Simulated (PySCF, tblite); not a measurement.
# C3H9GeNS: geometry, infrared bands and NMR shifts

What infrared bands and NMR shifts should C3H9GeNS (`C/C(CS)=[N]\[GeH3]`) show?

Computed with tblite 0.8.0 and PySCF 2.14.0, with density-fitted response routines of our own, on a single molecule in the gas phase. Atoms count from 0, in the outputs and in this text.

### Step 1. The starting structure

15 atoms, charge 0, multiplicity 1; geometry from: force field or distance geometry start.

Bonds of the start (Å): C0–C1 1.48, C1–C2 1.49, C2–S3 1.81, C1–N4 1.28, N4–Ge5 1.82, C0–H6 1.12, C0–H7 1.11, C0–H8 1.09, C2–H9 1.13, C2–H10 1.12, S3–H11 1.41, Ge5–H12 1.56, Ge5–H13 1.54, Ge5–H14 1.55.

### Step 2. Optimising the geometry with GFN2-xTB

What the job is given:

```
{"job": {"kind": "relax", "xc": "GFN2-xTB", "basis": "xTB"}, "charge": 0, "multiplicity": 1}
C     -0.365800     1.172800     0.454000
C     -0.378400    -0.077800    -0.331500
C     -1.663800    -0.692600    -0.754300
S     -2.610900    -1.028400     0.751100
N      0.693100    -0.706400    -0.648100
Ge     2.369200    -0.129200    -0.223100
H     -0.682700     2.010900    -0.221900
H     -1.151700     1.103800     1.241700
H      0.577200     1.397000     0.951100
H     -2.211700     0.014100    -1.438100
H     -1.519300    -1.689600    -1.234100
H     -1.739300    -1.305600     1.826300
H      3.302200    -0.373900    -1.445600
H      2.906700    -1.055800     0.890000
H      2.470700     1.368600     0.160500
```

Run with:

```sh
$ OMP_NUM_THREADS=1 python probes_run.py task.json out
```

This one command runs all jobs of the session in turn.

The log of the run:

```text
step      E/eV     max force
  0    -518.73158    2.347
  1    -518.91003    2.023
  2    -519.03682    1.024
  3    -519.11837    0.817
  4    -519.17415    0.575
  5    -519.19863    0.357
  6    -519.22020    0.320
  7    -519.23425    0.300
  8    -519.24599    0.249
  9    -519.25303    0.198
 10    -519.25912    0.196
 11    -519.26625    0.208
 12    -519.27575    0.271
 13    -519.28684    0.307
 14    -519.29800    0.263
 15    -519.30744    0.245
 16    -519.31502    0.234
 17    -519.32201    0.272
 18    -519.32873    0.244
 19    -519.33484    0.253
 20    -519.34014    0.226
 21    -519.34435    0.182
 22    -519.34764    0.177
 23    -519.35045    0.133
 24    -519.35295    0.139
 25    -519.35494    0.124
 26    -519.35636    0.088
 27    -519.35746    0.099
 28    -519.35858    0.109
 29    -519.35978    0.105
 30    -519.36083    0.075
 31    -519.36159    0.075
 32    -519.36218    0.069
 33    -519.36279    0.067
 34    -519.36350    0.077
 35    -519.36431    0.080
 36    -519.36519    0.087
 37    -519.36609    0.082
 38    -519.36697    0.071
 39    -519.36783    0.083
 40    -519.36871    0.103
 41    -519.36964    0.097
 42    -519.37064    0.098
 43    -519.37163    0.095
 44    -519.37264    0.084
 45    -519.37377    0.090
 46    -519.37507    0.096
 47    -519.37643    0.096
 48    -519.37764    0.093
 49    -519.37862    0.078
 50    -519.37929    0.100
 51    -519.37934    0.126
 52    -519.38011    0.040
 53    -519.38038    0.037
 54    -519.38075    0.036
 55    -519.38096    0.044
 56    -519.38122    0.035
 57    -519.38140    0.033
 58    -519.38163    0.035
 59    -519.38189    0.046
 60    -519.38218    0.051
 61    -519.38244    0.044
 62    -519.38268    0.048
 63    -519.38298    0.051
 64    -519.38341    0.063
 65    -519.38396    0.066
 66    -519.38446    0.047
 67    -519.38486    0.049
 68    -519.38523    0.053
 69    -519.38570    0.062
 70    -519.38625    0.061
 71    -519.38675    0.042
 72    -519.38718    0.051
 73    -519.38769    0.059
 74    -519.38842    0.092
 75    -519.38931    0.092
 76    -519.39006    0.051
 77    -519.39051    0.047
 78    -519.39080    0.053
 79    -519.39114    0.072
 80    -519.39158    0.079
 81    -519.39199    0.063
 82    -519.39226    0.045
 83    -519.39244    0.024
 84    -519.39252    0.020
 85    -519.39258    0.017
 86    -519.39266    0.016
 87    -519.39273    0.014
 88    -519.39277    0.013
 89    -519.39279    0.010
 90    -519.39280    0.007
```

Relaxation path: (not every step is listed)

```csv
step,energy from step 0 (eV),largest force (eV/Å)
0,0.0000,2.3474
1,-0.1784,2.0226
2,-0.3052,1.0243
3,-0.3868,0.8174
4,-0.4426,0.5749
5,-0.4670,0.3569
6,-0.4886,0.3203
7,-0.5027,0.3000
8,-0.5144,0.2488
15,-0.5759,0.2454
22,-0.6161,0.1769
29,-0.6282,0.1050
36,-0.6336,0.0874
43,-0.6400,0.0950
50,-0.6477,0.1001
57,-0.6498,0.0334
64,-0.6518,0.0626
71,-0.6552,0.0421
78,-0.6592,0.0530
85,-0.6610,0.0171
86,-0.6611,0.0159
87,-0.6612,0.0140
88,-0.6612,0.0129
89,-0.6612,0.0102
90,-0.6612,0.0070
```

Distances of close pairs at the start and the end, largest changes first:

```
   bond  before (Å)  after (Å)  change (Å)
 S3–H11       1.412      1.331      -0.081
Ge5–H12       1.557      1.489      -0.068
Ge5–H13       1.545      1.491      -0.054
Ge5–H14       1.549      1.507      -0.042
  C2–H9       1.126      1.089      -0.037
  C0–H6       1.122      1.089      -0.033
 C2–H10       1.116      1.089      -0.027
  C0–H7       1.115      1.089      -0.026
```

The final coordinates are the input of the step that follows.

### Step 3. Infrared spectrum with GFN2-xTB

What the job is given:

```
{"job": {"kind": "ir", "xc": "GFN2-xTB", "basis": "xTB"}, "charge": 0, "multiplicity": 1}
C     -0.536836     1.451524     0.291610
C     -0.363794     0.064031    -0.245695
C     -1.642928    -0.646746    -0.590897
S     -2.451231    -1.223280     0.949443
N      0.715147    -0.559850    -0.403777
Ge     2.465283    -0.249298    -0.121990
H     -0.873561     2.108173    -0.509878
H     -1.295980     1.456036     1.071842
H      0.403434     1.826819     0.689401
H     -2.367487     0.020249    -1.055582
H     -1.455592    -1.512555    -1.223899
H     -1.452508    -2.011332     1.339081
H      3.084092    -0.430389    -1.464462
H      2.871646    -1.356694     0.789475
H      2.895902     1.071303     0.463417
```

The log of the run:

```text
mode    cm-1     km/mol
  1      41.5      1.86
  2      86.9      0.29
  3     116.1      4.71
  4     124.1      0.47
  5     149.3      1.17
  6     205.0      2.05
  7     230.9     44.34
  8     307.6     10.74
  9     432.1      0.36
 10     504.0     50.25
 11     541.3     41.08
 12     584.1    147.40
 13     612.8     93.72
 14     708.2      8.68
 15     771.3    258.79
 16     781.1    218.32
 17     831.9    103.16
 18     832.7    139.32
 19     873.9      4.29
 20     936.9      1.40
 21     995.1     11.05
 22    1019.2      9.78
 23    1120.9      3.06
 24    1196.8     66.20
 25    1204.6     25.60
 26    1373.3     38.25
 27    1418.0      2.79
 28    1452.3      5.36
 29    1457.6      9.66
 30    1731.6    310.54
 31    1911.1    317.63
 32    2056.2    322.48
 33    2096.7    412.65
 34    2444.2    112.02
 35    3000.8      4.72
 36    3007.0      4.46
 37    3010.3     11.75
 38    3022.8      7.50
 39    3033.2     27.40
```

Which atoms move in the most intense modes:

```csv
cm⁻¹,km/mol,atoms
584,147.4,"H12 32 %, H13 32 %, N4 14 %, H14 14 %"
771,258.8,"H11 23 %, H12 21 %, H13 20 %, H14 12 %"
781,218.3,"H11 26 %, H13 17 %, H12 17 %, C2 13 %"
833,139.3,"H12 49 %, H13 32 %, H14 15 %"
1732,310.5,"C1 57 %, N4 41 %"
1911,317.6,H14 93 %
2056,322.5,"H13 59 %, H12 35 %"
2097,412.6,"H12 61 %, H13 37 %"
```

### Step 4. Shielding tensors: PBE0/pcSseg-1

Settings changed since step 3:

```diff
@@ -1,2 +1,2 @@
-{"job": {"kind": "ir", "xc": "GFN2-xTB", "basis": "xTB"}, "charge": 0, "multiplicity": 1}
+{"job": {"kind": "nmr", "xc": "PBE0", "basis": "pcSseg-1"}, "charge": 0, "multiplicity": 1}
 C     -0.536836     1.451524     0.291610
```

Level: GIAO PBE0/pcSseg-1 NMR shielding, non-relativistic, gas phase.

The log of the run:

```text
coarse grid: 56640 points
cycle   1  E = -2648.7018501413  dE = -7.483e-02  |g| = 9.404e-01  |ddm| = 3.588e+00
cycle   2  E = -2648.6165300947  dE =  8.532e-02  |g| = 1.096e+00  |ddm| = 1.307e+00
cycle   3  E = -2648.7695927236  dE = -1.531e-01  |g| = 2.799e-01  |ddm| = 9.907e-01
cycle   4  E = -2648.7856929349  dE = -1.610e-02  |g| = 7.222e-02  |ddm| = 2.646e-01
cycle   5  E = -2648.7865230707  dE = -8.301e-04  |g| = 1.225e-02  |ddm| = 6.594e-02
cycle   6  E = -2648.7865549462  dE = -3.188e-05  |g| = 4.614e-03  |ddm| = 1.601e-02
cycle   7  E = -2648.7865600819  dE = -5.136e-06  |g| = 8.018e-04  |ddm| = 5.005e-03
final grid: 117752 points
cycle   8  E = -2648.7865740001  dE =  7.848e-09  |g| = 9.658e-04  |ddm| = 2.596e-03
cycle   9  E = -2648.7865737204  dE =  2.797e-07  |g| = 1.462e-03  |ddm| = 2.265e-03
cycle  10  E = -2648.7865742107  dE = -4.903e-07  |g| = 2.235e-04  |ddm| = 1.448e-03
cycle  11  E = -2648.7865742208  dE = -1.011e-08  |g| = 4.200e-05  |ddm| = 1.899e-04
cycle  12  E = -2648.7865742212  dE = -4.220e-10  |g| = 8.104e-06  |ddm| = 4.775e-05
converged SCF energy = -2648.7865742212

GIAO shielding tensors (ppm)
atom      isotropic    diamagn.    paramagn.     s11        s22        s33       span
  0 C      163.132     251.294     -88.162    143.958    157.481    187.957     43.999
  1 C        1.203     255.183    -253.981    -98.401    -20.711    122.720    221.120
  2 C      145.150     250.190    -105.040    125.706    141.483    168.261     42.554
  3 S      575.296    1055.134    -479.838    429.713    485.961    810.213    380.501
  4 N      -93.485     334.420    -427.904   -436.845    -94.114    250.505    687.350
  5 Ge    1511.487    2756.739   -1245.252   1422.107   1457.616   1654.736    232.629
  6 H       29.953      30.152      -0.199     26.388     28.225     35.246      8.858
  7 H       28.479      29.983      -1.503     23.695     29.948     31.795      8.100
  8 H       29.914      31.839      -1.925     24.912     30.752     34.078      9.166
  9 H       28.952      30.553      -1.600     25.502     27.604     33.751      8.249
 10 H       28.282      30.535      -2.253     23.474     27.325     34.049     10.574
 11 H       29.856      30.362      -0.506     22.788     28.457     38.324     15.535
 12 H       27.174      29.340      -2.166     20.781     22.443     38.298     17.517
 13 H       27.179      29.574      -2.394     20.661     22.855     38.022     17.361
 14 H       26.710      29.229      -2.519     19.931     22.834     37.365     17.434
```

Run time: 26 s. Hardware: 1 thread of Arm Neoverse V2, shared host; peak memory 0.76 GiB.

Shifts follow as δ = σ(reference) − σ, with reference shieldings (ppm) from runs at the same level and on the same kind of geometry: ¹H TMS 31.72, ¹³C TMS 186.9, ¹⁵N NH3 267.7, ³³S CS2 504, ⁷³Ge GeMe4 1331. The references are single molecules in the gas phase, so shifts against H2O, NH3, PH3, H3PO4 or CFCl3 are not on the usual liquid scales and can be off by tens of ppm. Atoms listed in one row are averaged.

```csv
atoms,environment,σ (ppm),δ (ppm)
C1,C=N carbon,1.2,185.7
C2,sp3 CH2 bonded to S,145.2,41.8
C0,methyl carbon,163.1,23.8
"H12, H13, H14",hydrogen on a germanium bonded to N,27.02,4.70
"H9, H10",hydrogen on an sp3 CH2 bonded to S,28.62,3.10
"H6, H7, H8",hydrogen on a methyl carbon,29.45,2.27
H11,hydrogen on a thiol sulfur,29.86,1.86
S3,thiol sulfur,575,-72
N4,imine nitrogen,-93.5,361.2
Ge5,"germanium bonded to N, 3 H",1511,-181
```

Charges from the same density, by scheme (e):

```csv
atoms,Mulliken,IAO,Hirshfeld,ESP fit
C0,-0.20,-0.46,-0.13,-0.25
C1,0.02,0.21,0.10,0.49
C2,-0.27,-0.35,-0.08,-0.42
S3,-0.13,-0.07,-0.05,-0.28
N4,-0.64,-0.53,-0.25,-0.55
Ge5,0.44,0.62,0.34,0.40
```

Mayer bond orders: C0–C1 1.01, C1–C2 0.97, C2–S3 1.01, C1–N4 1.89, N4–Ge5 0.91.

### Step 5. Results

| quantity | value |
| --- | --- |
| strongest single infrared mode (GFN2-xTB) | 2097 cm⁻¹, 413 km/mol |
| zero-point energy (GFN2-xTB) | 66.1 kcal/mol |
| ¹³C shifts against TMS (PBE0/pcSseg-1) | 185.7, 41.8, 23.8 ppm |
| ¹H shifts against TMS (PBE0/pcSseg-1, means over atoms taken as alike) | 4.70, 3.10, 2.27, 1.86 ppm |
| ³³S shifts against CS2 (PBE0/pcSseg-1) | -72 ppm |
| ¹⁵N shifts against NH3 (PBE0/pcSseg-1) | 361.2 ppm |
| ⁷³Ge shifts against GeMe4 (PBE0/pcSseg-1) | -181 ppm |

Over 90 steps the energy fell by 0.661 eV; of the close pairs, S3–H11 changed most, 1.412 to 1.331 Å. No mode is imaginary among the 39: a minimum at this level. The strongest single mode, at 2097 cm⁻¹, moves mainly H12 and H13. GFN2-xTB is a fitted tight-binding method: band positions and strengths are rough. Its intensities can rank the bands wrongly. At PBE0/pcSseg-1: The largest span, 687 ppm, is at N4, where the paramagnetic term is -428 ppm. Spin-orbit coupling is left out, which matters for shieldings and couplings at and beside the heavy atoms.
